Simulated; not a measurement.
# Sr3In11: the cost of one run

Method: DFT PBE, scalar-relativistic, plane waves, PAW.

## 1. The structure to begin with

Symmetry: Immm, No. 71, orthorhombic system. The conventional cell has a = 4.926 Å, b = 11.212 Å, c = 14.247 Å, α = 90.00°, β = 90.00°, γ = 90.00°. Sr (site symmetry mmm) has 2 Sr at 3.48 Å and 8 In at 3.53 Å as nearest neighbours. Around Sr (site symmetry m2m) lie 8 In at 3.26 to 3.51 Å and 1 Sr at 3.48 Å. In (site symmetry mmm) is surrounded by 4 Sr at 3.26 Å and 8 In at 3.60 to 3.72 Å. Around In (site symmetry mm2) lie 6 In at 3.00 to 3.08 Å. In (site symmetry m) is surrounded by 1 In at 2.59 Å.

As a file:

```cif
data_structure
_symmetry_space_group_name_H-M 'P 1'
_symmetry_Int_Tables_number 1
_cell_length_a 9.3935
_cell_length_b 9.3935
_cell_length_c 9.3935
_cell_angle_alpha 149.600
_cell_angle_beta 106.718
_cell_angle_gamma 81.363
_cell_volume 393.41
loop_
_atom_site_label
_atom_site_type_symbol
_atom_site_fract_x
_atom_site_fract_y
_atom_site_fract_z
_atom_site_occupancy
Sr1 Sr 0.00000 0.00000 0.00000 1
Sr2 Sr 0.68984 0.00000 0.68984 1
Sr3 Sr 0.31016 0.00000 0.31016 1
In1 In 0.50000 0.50000 0.00000 1
In2 In 0.30457 0.80457 0.50000 1
In3 In 0.69543 0.19543 0.50000 1
In4 In 0.28480 0.62737 0.65743 1
In5 In 0.03006 0.37263 0.65743 1
In6 In 0.71520 0.37263 0.34257 1
In7 In 0.96994 0.62737 0.34257 1
In8 In 0.57717 0.72468 0.85249 1
In9 In 0.12781 0.27532 0.85249 1
In10 In 0.42283 0.27532 0.14751 1
In11 In 0.87219 0.72468 0.14751 1
```

(A quick probe on a coarse mesh, which set the mesh and smearing, is not shown.)

## 3. Rough relaxation on the coarse mesh

The input, input.yaml:

```yaml
crystal:
  lattice:
    - [-2.46285, 5.606, 7.1235]
    - [2.46285, -5.606, 7.1235]
    - [2.46285, 5.606, -7.1235]
  atoms:
    - { symbol: Sr, position: [0.0, 0.0, 0.0] }
    - { symbol: Sr, position: [0.68984, 0.0, 0.68984] }
    - { symbol: Sr, position: [0.31016, 0.0, 0.31016] }
    - { symbol: In, position: [0.5, 0.5, 0.0] }
    - { symbol: In, position: [0.30457, 0.80457, 0.5] }
    - { symbol: In, position: [0.69543, 0.19543, 0.5] }
    - { symbol: In, position: [0.2848, 0.62737, 0.65743] }
    - { symbol: In, position: [0.03006, 0.37263, 0.65743] }
    - { symbol: In, position: [0.7152, 0.37263, 0.34257] }
    - { symbol: In, position: [0.96994, 0.62737, 0.34257] }
    - { symbol: In, position: [0.57717, 0.72468, 0.85249] }
    - { symbol: In, position: [0.12781, 0.27532, 0.85249] }
    - { symbol: In, position: [0.42283, 0.27532, 0.14751] }
    - { symbol: In, position: [0.87219, 0.72468, 0.14751] }
basis:
  ecutwfc: 420
kpoints:
  mp_grid: { grid: [4, 4, 4] }
hamiltonian:
  xc: pbe
scf:
  occupations: { method: gaussian, width: 0.1 }
  lower_state_search: "off"
output:
  forces: true
  stress: true
  eigenvalues: true
relax:
  adjacent_minimum: "off"
  f_tol: 0.04
  max_steps: 70
  cell: { stress_tol: 0.4 }
```

On the command line:

```console
dft run input.yaml --threads 4 --pin off --max-ram 10240MiB --backend cpu --events-out ev --progress --plain --runs-dir out
```

Q: Estimate wall time and peak memory on 4 threads of Intel Xeon Platinum 8259CL at 2.50GHz (Skylake/Cascade Lake), shared host.

About 4.5 min, with a peak of 1.7 GiB.
